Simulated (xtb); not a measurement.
# C2H6Ge2O (SMILES C#[C][GeH2][O][GeH3]): GFN2-xTB, part 2 of 2

xtb 6.7.1.

## Step 3: The doublet cation, same level

The input, struc.xyz:

```xyz
11

C     -1.54245000     1.08738000     2.20155000
C     -0.69621000     0.34178000     1.78237000
Ge     0.58937000    -0.84010000     1.02499000
O      0.36936000    -0.86970000    -0.70802000
Ge     0.31841000     0.11981000    -2.13524000
H     -2.27066000     1.74306000     2.58903000
H      1.98251000    -0.35902000     1.33338000
H      0.33557000    -2.26615000     1.41322000
H     -0.56052000     1.31049000    -1.88349000
H      1.72286000     0.54387000    -2.45830000
H     -0.24824000    -0.81143000    -3.15949000
```

Started as:

```
$ xtb -c 1 --uhf 1 --grad -- struc.xyz > run.log
```

The log of the run:

```text
* xtb version 6.7.1
   ID    Z sym.   atoms
    1    6 C      1, 2
    2   32 Ge     3, 5
    3    8 O      4
    4    1 H      6-11

           -------------------------------------------------
          |                Calculation Setup                |
           -------------------------------------------------

          program call               : xtb -c 1 --uhf 1 --grad -- struc.xyz
          coordinate file            : struc.xyz
          omp threads                :                     1

           -------------------------------------------------
          |                 G F N 2 - x T B                 |
           -------------------------------------------------

      * Hamiltonian:
        H0-scaling (s, p, d)           1.850000    2.230000    2.230000
        zeta-weighting                 0.500000
      * Dispersion:
        s8                             2.700000
        a1                             0.520000
        a2                             5.000000
        s9                             5.000000
      * Repulsion:
        kExp                           1.500000    1.000000
        rExp                           1.000000
      * Coulomb:
        alpha                          2.000000
        third order                    shell-resolved
        anisotropic                    true
        a3                             3.000000
        a5                             4.000000
        cn-shift                       1.200000
        cn-exp                         4.000000
        max-rad                        5.000000

          ...................................................
          :                      SETUP                      :
          :.................................................:
          :  # basis functions                  38          :
          :  # atomic orbitals                  36          :
          :  # shells                           18          :
          :  # electrons                        27          :
          :  max. iterations                   250          :
          :  Hamiltonian                  GFN2-xTB          :
          :  restarted?                      false          :
          :  GBSA solvation                  false          :
          :  PC potential                    false          :
          :  electronic temp.          300.0000000     K    :
          :  accuracy                    1.0000000          :
          :  -> integral cutoff          0.2500000E+02      :
          :  -> integral neglect         0.1000000E-07      :
          :  -> SCF convergence          0.1000000E-05 Eh   :
          :  -> wf. convergence          0.1000000E-03 e    :
          :  Broyden damping             0.4000000          :
          :  net charge                          1          :
          :  unpaired electrons                  1          :
          ...................................................

 iter      E             dE          RMSdq      gap      omega  full diag
   1    -14.2940980 -0.142941E+02  0.125E+01    4.56       0.0  T
   2    -14.4418838 -0.147786E+00  0.909E+00    2.16       1.0  T
   3    -14.8346169 -0.392733E+00  0.437E+00    5.22       1.0  T
   4    -14.5810691  0.253548E+00  0.649E+00    4.86       1.0  T
   5    -14.7190662 -0.137997E+00  0.327E+00    5.64       1.0  T
   6    -14.8618573 -0.142791E+00  0.145E+00    5.34       1.0  T
   7    -14.8682789 -0.642158E-02  0.132E+00    5.52       1.0  T
   8    -14.8553437  0.129352E-01  0.100E+00    5.46       1.0  T
   9    -14.8674925 -0.121488E-01  0.117E+00    5.57       1.0  T
  10    -14.8761022 -0.860968E-02  0.558E-01    5.75       1.0  T
  11    -14.8752612  0.840944E-03  0.449E-01    5.79       1.0  T
  12    -14.8768639 -0.160267E-02  0.216E-01    5.77       1.0  T
  13    -14.8764053  0.458559E-03  0.209E-01    5.74       1.0  T
  14    -14.8767616 -0.356242E-03  0.136E-01    5.76       1.0  T
  15    -14.8768921 -0.130489E-03  0.755E-02    5.77       1.0  T
  16    -14.8769202 -0.281165E-04  0.206E-02    5.78       1.5  T
  17    -14.8769112  0.901137E-05  0.287E-02    5.78       1.1  T
  18    -14.8769220 -0.108699E-04  0.926E-03    5.78       3.3  T
  19    -14.8769227 -0.707001E-06  0.164E-03    5.78      18.4  T
  20    -14.8769228 -0.223175E-07  0.927E-04    5.78      32.5  T
  21    -14.8769228 -0.707205E-08  0.456E-04    5.78      66.1  T

   *** convergence criteria satisfied after 21 iterations ***

         #    Occupation            Energy/Eh            Energy/eV
      -------------------------------------------------------------
         1        2.0000           -0.8838837             -24.0517
       ...           ...                  ...                  ...
         8        2.0000           -0.6785390             -18.4640
         9        2.0000           -0.6335283             -17.2392
        10        2.0000           -0.6283095             -17.0972
        11        2.0000           -0.6191635             -16.8483
        12        1.9997           -0.6154181             -16.7464
        13        1.8638           -0.6096056             -16.5882
        14        1.1366           -0.6060986             -16.4928 (HOMO)
        15                         -0.3937978             -10.7158 (LUMO)
        16                         -0.3884303             -10.5697
        17                         -0.3315485              -9.0219
        18                         -0.3155800              -8.5874
        19                         -0.3027894              -8.2393
       ...                                ...                  ...
        36                          1.1276610              30.6852
      -------------------------------------------------------------
                  HL-Gap            0.2123008 Eh            5.7770 eV
             Fermi-level           -0.5538994 Eh          -15.0724 eV

 SCC (total)                   0 d,  0 h,  0 min,  0.009 sec
 SCC setup                      ...        0 min,  0.000 sec (  0.723%)
 Dispersion                     ...        0 min,  0.000 sec (  0.484%)
 classical contributions        ...        0 min,  0.000 sec (  0.168%)
 integral evaluation            ...        0 min,  0.001 sec ( 11.540%)
 iterations                     ...        0 min,  0.006 sec ( 62.739%)
 molecular gradient             ...        0 min,  0.002 sec ( 22.895%)
 printout                       ...        0 min,  0.000 sec (  1.371%)

         :::::::::::::::::::::::::::::::::::::::::::::::::::::
         ::                     SUMMARY                     ::
         :::::::::::::::::::::::::::::::::::::::::::::::::::::
         :: total energy             -14.694127355344 Eh    ::
         :: gradient norm              0.029009754060 Eh/a0 ::
         :: HOMO-LUMO gap              5.776998202075 eV    ::
         ::.................................................::
         :: SCC energy               -14.876908513831 Eh    ::
         :: -> isotropic ES            0.087183037997 Eh    ::
         :: -> anisotropic ES         -0.009088398100 Eh    ::
         :: -> anisotropic XC          0.010749218390 Eh    ::
         :: -> dispersion             -0.005764273310 Eh    ::
         :: repulsion energy           0.182781158487 Eh    ::
         :: add. restraining           0.000000000000 Eh    ::
         :: total charge               1.000000000360 e     ::
         :::::::::::::::::::::::::::::::::::::::::::::::::::::

           -------------------------------------------------
          |                Property Printout                |
           -------------------------------------------------

    * Orbital Energies and Occupations

         #    Occupation            Energy/Eh            Energy/eV
      -------------------------------------------------------------
         1        2.0000           -0.8838837             -24.0517
         2        2.0000           -0.8613803             -23.4394
         3        2.0000           -0.8022894             -21.8314
         4        2.0000           -0.7883097             -21.4510
         5        2.0000           -0.7017533             -19.0957
         6        2.0000           -0.6862065             -18.6726
         7        2.0000           -0.6844618             -18.6252
         8        2.0000           -0.6785390             -18.4640
         9        2.0000           -0.6335283             -17.2392
        10        2.0000           -0.6283095             -17.0972
        11        2.0000           -0.6191635             -16.8483
        12        1.9997           -0.6154181             -16.7464
        13        1.8638           -0.6096056             -16.5882
        14        1.1366           -0.6060986             -16.4928 (HOMO)
        15                         -0.3937978             -10.7158 (LUMO)
        16                         -0.3884303             -10.5697
        17                         -0.3315485              -9.0219
        18                         -0.3155800              -8.5874
        19                         -0.3027894              -8.2393
        20                         -0.2882225              -7.8429
        21                         -0.2737921              -7.4503
        22                         -0.2438260              -6.6348
        23                         -0.2094679              -5.6999
        24                         -0.1521466              -4.1401
        25                         -0.1370211              -3.7285
       ...                                ...                  ...
        36                          1.1276610              30.6852
      -------------------------------------------------------------
                  HL-Gap            0.2123008 Eh            5.7770 eV
             Fermi-level           -0.5538994 Eh          -15.0724 eV

     #   Z          covCN         q      C6AA      α(0)
     1   6 C        1.911     0.003    31.022     8.995
     2   6 C        1.876    -0.007    31.322     9.039
     3  32 Ge       3.620     0.264   166.811    23.212
     4   8 O        1.562    -0.306    19.175     5.908
     5  32 Ge       3.662     0.233   167.200    23.225
     6   1 H        0.928     0.169     1.269     1.761
     7   1 H        0.937     0.149     1.400     1.850
     8   1 H        0.938     0.148     1.407     1.855
     9   1 H        0.938     0.091     1.867     2.136
    10   1 H        0.937     0.120     1.613     1.986
    11   1 H        0.939     0.137     1.479     1.901

 Mol. C6AA /au·bohr⁶  :       2355.260741
 Mol. C8AA /au·bohr⁸  :     124015.937432
 Mol. α(0) /au        :         81.869187

Wiberg/Mayer (AO) data.
largest (>0.10) Wiberg bond orders for each atom

 ---------------------------------------------------------------------------
     #   Z sym  total        # sym  WBO       # sym  WBO       # sym  WBO
 ---------------------------------------------------------------------------
     1   6 C    3.870 --     2 C    2.740     6 H    0.939     3 Ge   0.108
     2   6 C    3.921 --     1 C    2.740     3 Ge   0.933
     3  32 Ge   3.592 --     4 O    1.058     2 C    0.933     8 H    0.701
                             7 H    0.687     1 C    0.108
     4   8 O    2.452 --     5 Ge   1.093     3 Ge   1.058
     5  32 Ge   3.405 --     4 O    1.093     9 H    0.763    10 H    0.720
                            11 H    0.708
     6   1 H    0.968 --     1 C    0.939
     7   1 H    0.926 --     3 Ge   0.687
     8   1 H    0.940 --     3 Ge   0.701
     9   1 H    0.923 --     5 Ge   0.763
    10   1 H    0.913 --     5 Ge   0.720
    11   1 H    0.924 --     5 Ge   0.708
 ---------------------------------------------------------------------------

Topologies differ in total number of bonds
Writing topology from bond orders to xtbtopo.mol

molecular dipole:
                 x           y           z       tot (Debye)
 q only:        0.373       0.102      -0.135
   full:        0.474       0.015      -0.176       1.285
molecular quadrupole (traceless):
                xx          xy          yy          xz          yz          zz
 q only:       -5.244      -4.508      -7.437      -4.054      -1.524      12.681
  q+dip:       -2.233      -6.813      -5.592      -5.600       1.201       7.825
   full:       -4.185      -4.977      -7.102      -4.228      -0.902      11.287

           -------------------------------------------------
          | TOTAL ENERGY              -14.694127355344 Eh   |
          | GRADIENT NORM               0.029009754060 Eh/α |
          | HOMO-LUMO GAP               5.776998202075 eV   |
           -------------------------------------------------

------------------------------------------------------------------------
------------------------------------------------------------------------
 total:
 * wall-time:     0 d,  0 h,  0 min,  0.017 sec
 *  cpu-time:     0 d,  0 h,  0 min,  0.017 sec
 * ratio c/w:     1.000 speedup
 SCF:
 * wall-time:     0 d,  0 h,  0 min,  0.009 sec
 *  cpu-time:     0 d,  0 h,  0 min,  0.009 sec
 * ratio c/w:     1.000 speedup
```

Standard error:

```text
normal termination of xtb
```

Run time: 0.038 s. Hardware: 1 thread of Intel Xeon Platinum 8375C at 2.90GHz (Ice Lake), shared host.

## Step 4: What came out

The summary covers parts 1 to 2.

Level: GFN2-xTB.

| quantity | value |
| --- | --- |
| singlet C2H6Ge2O: total energy | -15.20797 Eh |
| singlet C2H6Ge2O: dipole moment | 1.20 D |
| singlet C2H6Ge2O: HOMO energy | -11.46 eV |
| singlet C2H6Ge2O: LUMO energy | -5.67 eV |
| singlet C2H6Ge2O: HOMO–LUMO gap | 5.79 eV |
| singlet C2H6Ge2O: dispersion energy | -18.24 kJ/mol |
| singlet C2H6Ge2O: largest force on an atom | 0.027 eV/Å |
| singlet C2H6Ge2O: mean polarisability (D4 model) | 87.2 bohr³ |
| doublet cation: total energy | -14.69413 Eh |
| doublet cation: HOMO energy (partly filled) | -16.49 eV |
| doublet cation: LUMO energy | -10.72 eV |
| doublet cation: dispersion energy | -15.13 kJ/mol |
| doublet cation: largest force on an atom | 0.906 eV/Å |
| doublet cation: mean polarisability (D4 model) | 81.9 bohr³ |
| vertical ionisation energy (to the doublet cation) | 13.982 eV |

**Reading.** Removing an electron at fixed nuclei costs 13.98 eV (1349 kJ/mol). xTB total energies overstate such differences by several eV unless an empirical shift is taken off; none is applied here. Mulliken charges (singlet C2H6Ge2O) run from -0.40 on O4 to +0.25 on Ge3. Mulliken charges (doublet cation) run from -0.31 on O4 to +0.26 on Ge3.
